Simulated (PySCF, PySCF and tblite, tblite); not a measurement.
**C₇H₁₀O₂: conformers and averaged spectra**

Which conformers does C₇H₁₀O₂ (`O=C[C@]12CC[C@H](CC1)O2`) populate, and what do their averaged NMR parameters look like?

Programs: PySCF 2.14.0 with density-fitted response routines of our own, and tblite 0.8.0. All values are computed, except where a source is named. Atoms count from 0 throughout.

## 1. The starting structure

19 atoms, charge 0, multiplicity 1; geometry from: MMFF94s geometry.

Bonds of the start (Å): C1–C2 1.53, C1–H9 1.10, C2–C3 1.52, C2–C7 1.53, C2–O8 1.45, C3–C4 1.53, C3–H10 1.10, C3–H11 1.10, C4–C5 1.53, C4–H12 1.09, C4–H13 1.10, C5–C6 1.53, C5–H14 1.08, C5–O8 1.44, C6–C7 1.53, C6–H15 1.08, C6–H16 1.10, C7–H17 1.09, C7–H18 1.09, O0–C1 1.22.

## 2. GFN2-xTB relaxation, conformer 1

What the job is given:

```
{"job": {"xc": "GFN2-xTB", "basis": "xTB", "kind": "relax"}, "charge": 0, "multiplicity": 1}
O     -1.942700     2.543600     0.000200
C     -1.832500     1.430100    -0.495900
C     -0.643400     0.506600    -0.212800
C     -0.945700    -0.556700     0.825100
C      0.080900    -1.642900     0.484900
C      0.796600    -1.015400    -0.718300
C      1.695000     0.145200    -0.274800
C      0.675100     1.223200     0.093500
O     -0.279500    -0.306200    -1.351300
H     -2.628000     0.994300    -1.113000
H     -1.962500    -0.968100     0.728100
H     -0.837000    -0.200000     1.860500
H      0.749800    -1.882200     1.315100
H     -0.435700    -2.556700     0.172400
H      1.279500    -1.722300    -1.383200
H      2.310100     0.494200    -1.092500
H      2.353800    -0.116700     0.565500
H      0.744500     1.537700     1.131900
H      0.812000     2.101500    -0.542700
```

Command:

```console
> OMP_NUM_THREADS=1 python ens_run.py task.json out
```

This one command runs the whole study; its stages follow in the order run.

The log of the run:

```text
step      E/eV     max force
  0    -767.47506    2.045
  1    -767.52555    2.679
  2    -767.56461    0.498
  3    -767.57359    0.335
  4    -767.58757    0.224
  5    -767.59533    0.204
  6    -767.60192    0.172
  7    -767.60632    0.152
  8    -767.60899    0.111
  9    -767.61059    0.120
 10    -767.61229    0.125
 11    -767.61443    0.121
 12    -767.61672    0.128
 13    -767.61867    0.115
 14    -767.62029    0.101
 15    -767.62179    0.117
 16    -767.62304    0.098
 17    -767.62383    0.064
 18    -767.62425    0.041
 19    -767.62455    0.035
 20    -767.62455    0.035
 21    -767.62468    0.034
 22    -767.62493    0.050
 23    -767.62504    0.059
 24    -767.62522    0.046
 25    -767.62561    0.039
 26    -767.62579    0.037
 27    -767.62606    0.040
 28    -767.62633    0.052
 29    -767.62674    0.065
 30    -767.62717    0.065
 31    -767.62760    0.049
 32    -767.62795    0.045
 33    -767.62830    0.038
 34    -767.62867    0.039
 35    -767.62897    0.035
 36    -767.62918    0.032
 37    -767.62939    0.040
 38    -767.62968    0.057
 39    -767.63003    0.054
 40    -767.63040    0.051
 41    -767.63075    0.051
 42    -767.63111    0.047
 43    -767.63142    0.066
 44    -767.63167    0.094
 45    -767.63190    0.033
 46    -767.63210    0.044
 47    -767.63224    0.047
 48    -767.63247    0.043
 49    -767.63260    0.024
 50    -767.63269    0.022
 51    -767.63276    0.024
 52    -767.63288    0.035
 53    -767.63306    0.066
 54    -767.63321    0.067
 55    -767.63344    0.034
 56    -767.63364    0.031
 57    -767.63387    0.046
 58    -767.63404    0.049
 59    -767.63418    0.032
 60    -767.63428    0.022
 61    -767.63436    0.019
 62    -767.63440    0.042
 63    -767.63442    0.042
 64    -767.63445    0.012
 65    -767.63446    0.006
 66    -767.63447    0.007
 67    -767.63448    0.010
 68    -767.63449    0.015
 69    -767.63450    0.016
 70    -767.63451    0.015
 71    -767.63452    0.010
 72    -767.63453    0.007
 73    -767.63454    0.006
 74    -767.63455    0.006
 75    -767.63456    0.007
 76    -767.63456    0.006
 77    -767.63457    0.005
 78    -767.63457    0.004
 79    -767.63457    0.009
 80    -767.63457    0.003
```

Gain 0.160 eV; displacement 0.17 Å root mean square.

## 3. Shieldings, conformer 1: CAM-B3LYP/6-31G*

What the job is given:

```
{"job": {"xc": "CAM-B3LYP", "basis": "6-31G*", "kind": "nmr", "pop": true}, "charge": 0, "multiplicity": 1}
O     -2.202647     2.271123     0.229500
C     -1.819577     1.406278    -0.507401
C     -0.656263     0.505938    -0.236802
C     -0.925467    -0.535454     0.884122
C      0.089039    -1.628624     0.508828
C      0.746148    -1.005282    -0.738105
C      1.690705     0.123984    -0.282264
C      0.678672     1.218380     0.096097
O     -0.322145    -0.306579    -1.349403
H     -2.316862     1.188698    -1.470581
H     -1.950806    -0.897947     0.818898
H     -0.767079    -0.109957     1.871357
H      0.812457    -1.825451     1.296537
H     -0.411450    -2.559992     0.248967
H      1.180442    -1.717313    -1.436424
H      2.327406     0.441481    -1.106447
H      2.319795    -0.181578     0.550485
H      0.725959     1.515554     1.140241
H      0.791869     2.105992    -0.525067
```

The log of the run:

```text
coarse grid: 15976 points
cycle   1  E = -422.8430029361  dE =  1.901e+00  |g| = 9.767e-01  |ddm| = 4.112e+00
cycle   2  E = -422.5991446586  dE =  2.439e-01  |g| = 1.541e+00  |ddm| = 2.012e+00
cycle   3  E = -423.0362905216  dE = -4.371e-01  |g| = 1.320e-01  |ddm| = 1.328e+00
cycle   4  E = -423.0390203557  dE = -2.730e-03  |g| = 7.999e-02  |ddm| = 1.814e-01
cycle   5  E = -423.0401750827  dE = -1.155e-03  |g| = 1.477e-02  |ddm| = 7.082e-02
cycle   6  E = -423.0402207437  dE = -4.566e-05  |g| = 5.691e-03  |ddm| = 1.810e-02
cycle   7  E = -423.0402282607  dE = -7.517e-06  |g| = 1.326e-03  |ddm| = 7.176e-03
final grid: 154592 points
cycle   8  E = -422.9701393679  dE = -2.550e-05  |g| = 5.434e-03  |ddm| = 2.130e-02
cycle   9  E = -422.9701375231  dE =  1.845e-06  |g| = 6.548e-03  |ddm| = 1.142e-02
cycle  10  E = -422.9701466298  dE = -9.107e-06  |g| = 8.842e-04  |ddm| = 5.902e-03
cycle  11  E = -422.9701467686  dE = -1.389e-07  |g| = 2.882e-04  |ddm| = 7.943e-04
cycle  12  E = -422.9701467834  dE = -1.473e-08  |g| = 9.338e-05  |ddm| = 3.386e-04
cycle  13  E = -422.9701467851  dE = -1.772e-09  |g| = 3.485e-05  |ddm| = 1.072e-04
cycle  14  E = -422.9701467854  dE = -2.467e-10  |g| = 7.294e-06  |ddm| = 4.197e-05
converged SCF energy = -422.9701467854

GIAO shielding tensors (ppm)
atom      isotropic    diamagn.    paramagn.     s11        s22        s33       span
  0 O     -287.244     395.059    -682.303   -893.963   -372.772    405.002   1298.965
  1 C       -0.225     250.418    -250.642    -82.918    -22.202    104.446    187.363
  2 C      106.762     243.228    -136.466     82.884     90.974    146.428     63.544
  3 C      160.407     248.294     -87.887    138.005    162.485    180.732     42.727
  4 C      163.456     247.903     -84.447    147.435    159.436    183.499     36.063
  5 C      120.826     241.181    -120.355     90.323    105.007    167.149     76.827
  6 C      163.366     247.981     -84.615    147.246    159.304    183.548     36.303
  7 C      161.356     248.293     -86.938    141.780    160.958    181.329     39.550
  8 O      242.026     396.194    -154.167    202.498    249.141    274.440     71.942
  9 H       21.888      27.225      -5.336     18.282     20.527     26.856      8.574
 10 H       30.691      30.903      -0.212     26.172     28.617     37.285     11.114
 11 H       30.741      31.738      -0.997     27.000     28.445     36.776      9.777
 12 H       30.978      30.830       0.148     27.555     28.273     37.107      9.551
 13 H       30.578      30.055       0.522     25.730     28.010     37.993     12.263
 14 H       27.953      29.358      -1.405     25.378     25.429     33.053      7.675
 15 H       30.590      30.061       0.530     25.730     28.043     37.998     12.268
 16 H       30.998      30.851       0.147     27.576     28.298     37.120      9.544
 17 H       30.628      31.806      -1.178     27.033     28.213     36.639      9.606
 18 H       30.697      30.974      -0.277     26.039     28.694     37.357     11.317
```

Run time: 36 s. Hardware: 1 thread of Arm Neoverse V2, shared host.

This run: HOMO -8.60 eV, LUMO 0.87 eV; dipole 2.86 D.

The fields below are evaluated on a grid from the run's orbitals.

Frontier orbitals at CAM-B3LYP/6-31G*, with the share of their density that lies nearest to each atom:

| orbital | energy (eV) | lies on |
| --- | --- | --- |
| HOMO | -8.60 | O0 60 %; H9 15 %; C2 11 % |
| LUMO | 0.87 | C1 45 %; O0 32 %; H9 9 % |

ELF in a plane through or near 6 of the atoms.

Ten even steps from '0' (0.00) to '9' (1.00):
```
0000000000000000000000000000
0000000000000000000000000000
0000000000000000000000000000
0000000000000027740000000000
0000000001210179994000000000
0000000012432389992000000000
0000001257647738840011100000
0000002589628762510245431000
0000001378747648610477763000
0000000001120157432654886100
0000000000121167532675885000
0000000268746747611355541000
0000001479627842510022210000
0000000256647759960000000000
0000000013552279995000000000
0000000002430059996000000000
0000000000100016740000000000
0000000000000000000000000000
0000000000000000000000000000
0000000000000000000000000000
```
The map spans 11.5 Å across and 9.5 Å up, centred on the molecule. Atoms in the plane (x, y in Å): O0 (3.1, 0.2), C3 (0.3, -1.2), C4 (-1.1, -1.3), C7 (0.3, 1.3), H10 (0.9, -2.1), H18 (0.8, 2.2).

On the surface of density 0.002 e/bohr³ the electrostatic potential runs from -1.53 V near O0 to 0.86 V near H12.

## 4. The ensemble: properties at CAM-B3LYP/6-31G*

What the job is given:

```
{"job": {"study": "conf", "smiles": "O=C[C@]12CC[C@H](CC1)O2", "search": {"seed": 2066, "n_embed": 60, "ff_keep": 14, "window": 2.0, "nmax": 10, "temps": [150, 250, 298.15, 450, 600], "t_ref": 298.15, "order": 0.002, "w0": 50.0}, "level": {"nmr": {"xc": "CAM-B3LYP", "basis": "6-31G*"}}, "kind": "conf"}, "charge": 0, "multiplicity": 1}
O     -2.202647     2.271123     0.229500
C     -1.819577     1.406278    -0.507401
C     -0.656263     0.505938    -0.236802
C     -0.925467    -0.535454     0.884122
C      0.089039    -1.628624     0.508828
C      0.746148    -1.005282    -0.738105
C      1.690705     0.123984    -0.282264
C      0.678672     1.218380     0.096097
O     -0.322145    -0.306579    -1.349403
H     -2.316862     1.188698    -1.470581
H     -1.950806    -0.897947     0.818898
H     -0.767079    -0.109957     1.871357
H      0.812457    -1.825451     1.296537
H     -0.411450    -2.559992     0.248967
H      1.180442    -1.717313    -1.436424
H      2.327406     0.441481    -1.106447
H      2.319795    -0.181578     0.550485
H      0.725959     1.515554     1.140241
H      0.791869     2.105992    -0.525067
```

The log of the run:

```text
conformer  sym    E(xTB)   E(DFT)   G(298.15 K)  weight  dipole/D
    1     C1      0.000    0.000    0.000   1.0000    2.856

mean shielding (ppm) by class
class atoms           150 K      250 K   298.15 K      450 K      600 K
  0 O  0           -287.244   -287.244   -287.244   -287.244   -287.244
  1 C  1             -0.225     -0.225     -0.225     -0.225     -0.225
  2 C  2            106.762    106.762    106.762    106.762    106.762
  3 C  3,7          160.881    160.881    160.881    160.881    160.881
  4 C  4,6          163.411    163.411    163.411    163.411    163.411
  5 C  5            120.826    120.826    120.826    120.826    120.826
  6 O  8            242.026    242.026    242.026    242.026    242.026
  7 H  9             21.888     21.888     21.888     21.888     21.888
  8 H  10,18         30.694     30.694     30.694     30.694     30.694
  9 H  11,17         30.684     30.684     30.684     30.684     30.684
 10 H  12,16         30.988     30.988     30.988     30.988     30.988
 11 H  13,15         30.584     30.584     30.584     30.584     30.584
 12 H  14            27.953     27.953     27.953     27.953     27.953
```

The search (ETKDG and KDG, MMFF94s, GFN2-xTB) embedded 60 structures, kept 2 distinct ones after the force field and 2 after xTB; 1 was carried on (window 2.0 kcal/mol at the search's own energies). Energies: CAM-B3LYP/6-31G* with D3(BJ).

Conformer by conformer (298 K):

| no. | group | mirror pair | ΔE xTB | ΔE DFT | ΔG | weight (%) | μ (D) | O0–C1–C2–O8 (°) | A, B, C (GHz) |
| --- | --- | --- | --- | --- | --- | --- | --- | --- | --- |
| 1 | C1 | yes | 0.00 | 0.00 | 0.00 | 100.0 | 2.86 | -172 | 3.17, 1.45, 1.30 |

Energies in kcal/mol. ΔG holds xTB vibrations and rotation, symmetry numbers and mirror pairs.

Shifts against references run at the same level (13C TMS 195.1, 1H TMS 32.47, 17O H2O 327.3 ppm of shielding), by class of atoms, at 298 K:

| atoms | environment | average |
| --- | --- | --- |
| C1 | aldehyde carbonyl carbon | 195.3 |
| C2 | fully substituted sp3 carbon bonded to O, α to a carbonyl | 88.3 |
| C5 | sp3 CH bonded to O | 74.2 |
| C3, C7 | sp3 CH2 in a ring | 34.2 |
| C4, C6 | sp3 CH2 in a ring | 31.6 |
| H9 | hydrogen on an aldehyde carbonyl carbon | 10.58 |
| H14 | hydrogen on an sp3 CH bonded to O | 4.51 |
| H13, H15 | hydrogen on an sp3 CH2 in a ring | 1.88 |
| H11, H17 | hydrogen on an sp3 CH2 in a ring | 1.78 |
| H10, H18 | hydrogen on an sp3 CH2 in a ring | 1.77 |
| H12, H16 | hydrogen on an sp3 CH2 in a ring | 1.48 |
| O0 | aldehyde oxygen | 614.6 |
| O8 | ether oxygen | 85.3 |

Effective distances for nuclear Overhauser effects, ⟨r⁻⁶⟩^(−1/6) over all pairs of two classes (Å): H10···H11 1.98; H12···H13 1.98; H13···H14 2.47; H10···H13 2.62; H11···H12 2.64; H12···H14 2.76; H9···H10 3.23; H10···H12 3.26.

## 5. Shieldings, conformer 1: OLYP/def2-SVP

The job, as its differences from that of step 3:

```diff
@@ -1,2 +1,2 @@
-{"job": {"xc": "CAM-B3LYP", "basis": "6-31G*", "kind": "nmr", "pop": true}, "charge": 0, "multiplicity": 1}
+{"job": {"xc": "OLYP", "basis": "def2-SVP", "kind": "nmr", "pop": false}, "charge": 0, "multiplicity": 1}
 O     -2.202647     2.271123     0.229500
```

The log of the run:

```text
coarse grid: 15976 points
cycle   1  E = -422.4315074009  dE =  1.179e+00  |g| = 9.962e-01  |ddm| = 4.902e+00
cycle   2  E = -421.4221070308  dE =  1.009e+00  |g| = 2.368e+00  |ddm| = 4.796e+00
cycle   3  E = -422.6048028920  dE = -1.183e+00  |g| = 3.995e-01  |ddm| = 3.861e+00
cycle   4  E = -422.6382701087  dE = -3.347e-02  |g| = 1.584e-01  |ddm| = 6.754e-01
cycle   5  E = -422.6428043470  dE = -4.534e-03  |g| = 5.090e-02  |ddm| = 2.211e-01
cycle   6  E = -422.6432805402  dE = -4.762e-04  |g| = 1.925e-02  |ddm| = 7.317e-02
cycle   7  E = -422.6433582630  dE = -7.772e-05  |g| = 4.351e-03  |ddm| = 2.711e-02
cycle   8  E = -422.6433626567  dE = -4.394e-06  |g| = 1.127e-03  |ddm| = 6.654e-03
final grid: 154592 points
cycle   9  E = -422.7205939519  dE =  7.811e-05  |g| = 3.359e-02  |ddm| = 1.068e-01
cycle  10  E = -422.7193310348  dE =  1.263e-03  |g| = 8.579e-02  |ddm| = 1.123e-01
cycle  11  E = -422.7207970231  dE = -1.466e-03  |g| = 1.045e-02  |ddm| = 8.669e-02
cycle  12  E = -422.7208190905  dE = -2.207e-05  |g| = 1.088e-03  |ddm| = 1.086e-02
cycle  13  E = -422.7208193450  dE = -2.545e-07  |g| = 3.414e-04  |ddm| = 2.439e-03
cycle  14  E = -422.7208193721  dE = -2.708e-08  |g| = 9.707e-05  |ddm| = 5.817e-04
cycle  15  E = -422.7208193742  dE = -2.154e-09  |g| = 1.887e-05  |ddm| = 1.919e-04
cycle  16  E = -422.7208193743  dE = -8.197e-11  |g| = 5.759e-06  |ddm| = 3.055e-05
converged SCF energy = -422.7208193743

GIAO shielding tensors (ppm)
atom      isotropic    diamagn.    paramagn.     s11        s22        s33       span
  0 O     -275.427     393.979    -669.406   -867.922   -352.390    394.029   1261.951
  1 C       -0.341     250.084    -250.425    -80.566    -18.788     98.332    178.898
  2 C      101.910     260.555    -158.645     74.740     87.264    143.727     68.987
  3 C      155.094     252.299     -97.205    130.888    157.829    176.566     45.678
  4 C      159.260     253.910     -94.650    143.385    155.127    179.268     35.883
  5 C      114.029     247.520    -133.491     81.314     99.016    161.758     80.444
  6 C      159.275     253.883     -94.608    143.414    154.977    179.435     36.022
  7 C      156.457     252.046     -95.589    135.338    156.815    177.218     41.880
  8 O      227.674     400.138    -172.463    184.382    231.316    267.325     82.943
  9 H       21.262      28.783      -7.521     17.638     19.763     26.384      8.746
 10 H       30.180      31.542      -1.362     25.752     28.055     36.733     10.981
 11 H       30.223      33.408      -3.185     26.502     27.980     36.186      9.684
 12 H       30.476      32.023      -1.547     26.991     27.786     36.652      9.661
 13 H       30.141      30.411      -0.270     25.380     27.468     37.574     12.194
 14 H       27.375      31.316      -3.941     24.802     24.833     32.491      7.689
 15 H       30.153      30.374      -0.221     25.383     27.476     37.600     12.217
 16 H       30.497      32.000      -1.503     27.030     27.792     36.669      9.639
 17 H       30.120      33.437      -3.317     26.577     27.750     36.032      9.455
 18 H       30.221      31.597      -1.377     25.677     28.133     36.852     11.174
```

It took 35 s on 1 thread of Arm Neoverse V2, shared host.

In short: HOMO -5.55 eV, LUMO -1.62 eV; dipole 2.71 D.

## 6. Single-point energy, conformer 1: M06-2X/def2-SVP

The job, as its differences from that of step 5:

```diff
@@ -1,2 +1,2 @@
-{"job": {"xc": "OLYP", "basis": "def2-SVP", "kind": "nmr", "pop": false}, "charge": 0, "multiplicity": 1}
+{"job": {"xc": "M06-2X", "basis": "def2-SVP", "kind": "sp"}, "charge": 0, "multiplicity": 1}
 O     -2.202647     2.271123     0.229500
```

The log of the run:

```text
coarse grid: 71344 points
cycle   1  E = -422.5106150513  dE =  1.995e+00  |g| = 8.961e-01  |ddm| = 4.694e+00
cycle   2  E = -422.3299031224  dE =  1.807e-01  |g| = 1.376e+00  |ddm| = 2.306e+00
cycle   3  E = -422.6825073173  dE = -3.526e-01  |g| = 1.130e-01  |ddm| = 1.510e+00
cycle   4  E = -422.6844200257  dE = -1.913e-03  |g| = 8.007e-02  |ddm| = 1.945e-01
cycle   5  E = -422.6855999053  dE = -1.180e-03  |g| = 1.336e-02  |ddm| = 8.656e-02
cycle   6  E = -422.6856379150  dE = -3.801e-05  |g| = 6.035e-03  |ddm| = 2.198e-02
cycle   7  E = -422.6856463306  dE = -8.416e-06  |g| = 1.639e-03  |ddm| = 9.992e-03
final grid: 154592 points
cycle   8  E = -422.6853111514  dE = -6.953e-06  |g| = 2.083e-03  |ddm| = 2.008e-02
cycle   9  E = -422.6853105166  dE =  6.349e-07  |g| = 3.008e-03  |ddm| = 4.362e-03
cycle  10  E = -422.6853121697  dE = -1.653e-06  |g| = 2.253e-04  |ddm| = 2.843e-03
cycle  11  E = -422.6853121826  dE = -1.294e-08  |g| = 1.474e-04  |ddm| = 4.581e-04
cycle  12  E = -422.6853121879  dE = -5.328e-09  |g| = 3.473e-05  |ddm| = 2.689e-04
cycle  13  E = -422.6853121883  dE = -3.400e-10  |g| = 9.237e-06  |ddm| = 8.537e-05
converged SCF energy = -422.6853121883
```

It took 24 s on 1 thread of Arm Neoverse V2, shared host.

In short: HOMO -8.90 eV, LUMO 0.49 eV; dipole 2.89 D.

## 7. Boltzmann average: properties at OLYP/def2-SVP

The job, as its differences from that of step 4:

```diff
@@ -1,2 +1,2 @@
-{"job": {"study": "conf", "smiles": "O=C[C@]12CC[C@H](CC1)O2", "search": {"seed": 2066, "n_embed": 60, "ff_keep": 14, "window": 2.0, "nmax": 10, "temps": [150, 250, 298.15, 450, 600], "t_ref": 298.15, "order": 0.002, "w0": 50.0}, "level": {"nmr": {"xc": "CAM-B3LYP", "basis": "6-31G*"}}, "kind": "conf"}, "charge": 0, "multiplicity": 1}
+{"job": {"study": "conf", "smiles": "O=C[C@]12CC[C@H](CC1)O2", "search": {"seed": 2066, "n_embed": 60, "ff_keep": 14, "window": 2.0, "nmax": 10, "temps": [150, 250, 298.15, 450, 600], "t_ref": 298.15, "order": 0.002, "w0": 50.0}, "level": {"nmr": {"xc": "OLYP", "basis": "def2-SVP"}, "sp": {"xc": "M06-2X", "basis": "def2-SVP"}, "change": "OLYP/def2-SVP; energies M06-2X/def2-SVP", "top": 4}, "kind": "conf"}, "charge": 0, "multiplicity": 1}
 O     -2.202647     2.271123     0.229500
```

The log of the run:

```text
conformer  sym    E(xTB)   E(DFT)   G(298.15 K)  weight  dipole/D
    1     C1      0.000    0.000    0.000   1.0000    2.888

mean shielding (ppm) by class
class atoms           150 K      250 K   298.15 K      450 K      600 K
  0 O  0           -275.428   -275.428   -275.428   -275.428   -275.428
  1 C  1             -0.341     -0.341     -0.341     -0.341     -0.341
  2 C  2             101.91     101.91     101.91     101.91     101.91
  3 C  3,7          155.776    155.776    155.776    155.776    155.776
  4 C  4,6          159.268    159.268    159.268    159.268    159.268
  5 C  5            114.029    114.029    114.029    114.029    114.029
  6 O  8            227.674    227.674    227.674    227.674    227.674
  7 H  9             21.262     21.262     21.262     21.262     21.262
  8 H  10,18           30.2       30.2       30.2       30.2       30.2
  9 H  11,17         30.171     30.171     30.171     30.171     30.171
 10 H  12,16         30.487     30.487     30.487     30.487     30.487
 11 H  13,15         30.147     30.147     30.147     30.147     30.147
 12 H  14            27.375     27.375     27.375     27.375     27.375
```

Against the first level, at 298 K (shifts, ppm; largest changes first):

| atoms | CAM-B3LYP/6-31G* | OLYP/def2-SVP | change |
| --- | --- | --- | --- |
| O8 | 85.3 | 114.4 | +29.1 |
| C5 | 74.2 | 77.9 | +3.7 |
| C1 | 195.3 | 192.3 | -3.0 |
| O0 | 614.6 | 617.5 | +2.9 |
| C3, C7 | 34.2 | 36.2 | +2.0 |
| C2 | 88.3 | 90.0 | +1.7 |
| C4, C6 | 31.6 | 32.7 | +1.0 |
| H13, H15 | 1.88 | 1.67 | -0.21 |
| H10, H18 | 1.77 | 1.62 | -0.15 |
| H12, H16 | 1.48 | 1.33 | -0.14 |

Weights: from CAM-B3LYP/6-31G* energies 1: 100 %; from M06-2X/def2-SVP energies 1: 100 % (with a dispersion term where the level has one and the same thermal terms, so they don't follow from the SCF energies alone).

## 8. Summary of results

| quantity | value |
| --- | --- |
| conformers | 1; the first in weight is no. 1 (C1), 100 % at 298 K |
| root-mean-square dipole | 2.86 D |
| averaged 13C shifts (CAM-B3LYP/6-31G*) | 195.3, 88.3, 74.2, 34.2, 31.6 ppm |
| averaged 1H shifts (CAM-B3LYP/6-31G*) | 10.58, 4.51, 1.88, 1.78, 1.77, 1.48 ppm |

**Reading.** The search found one conformer in the window, so the averages are its own values. Between CAM-B3LYP/6-31G* and OLYP/def2-SVP, O8 changes most, by 29.1 ppm.
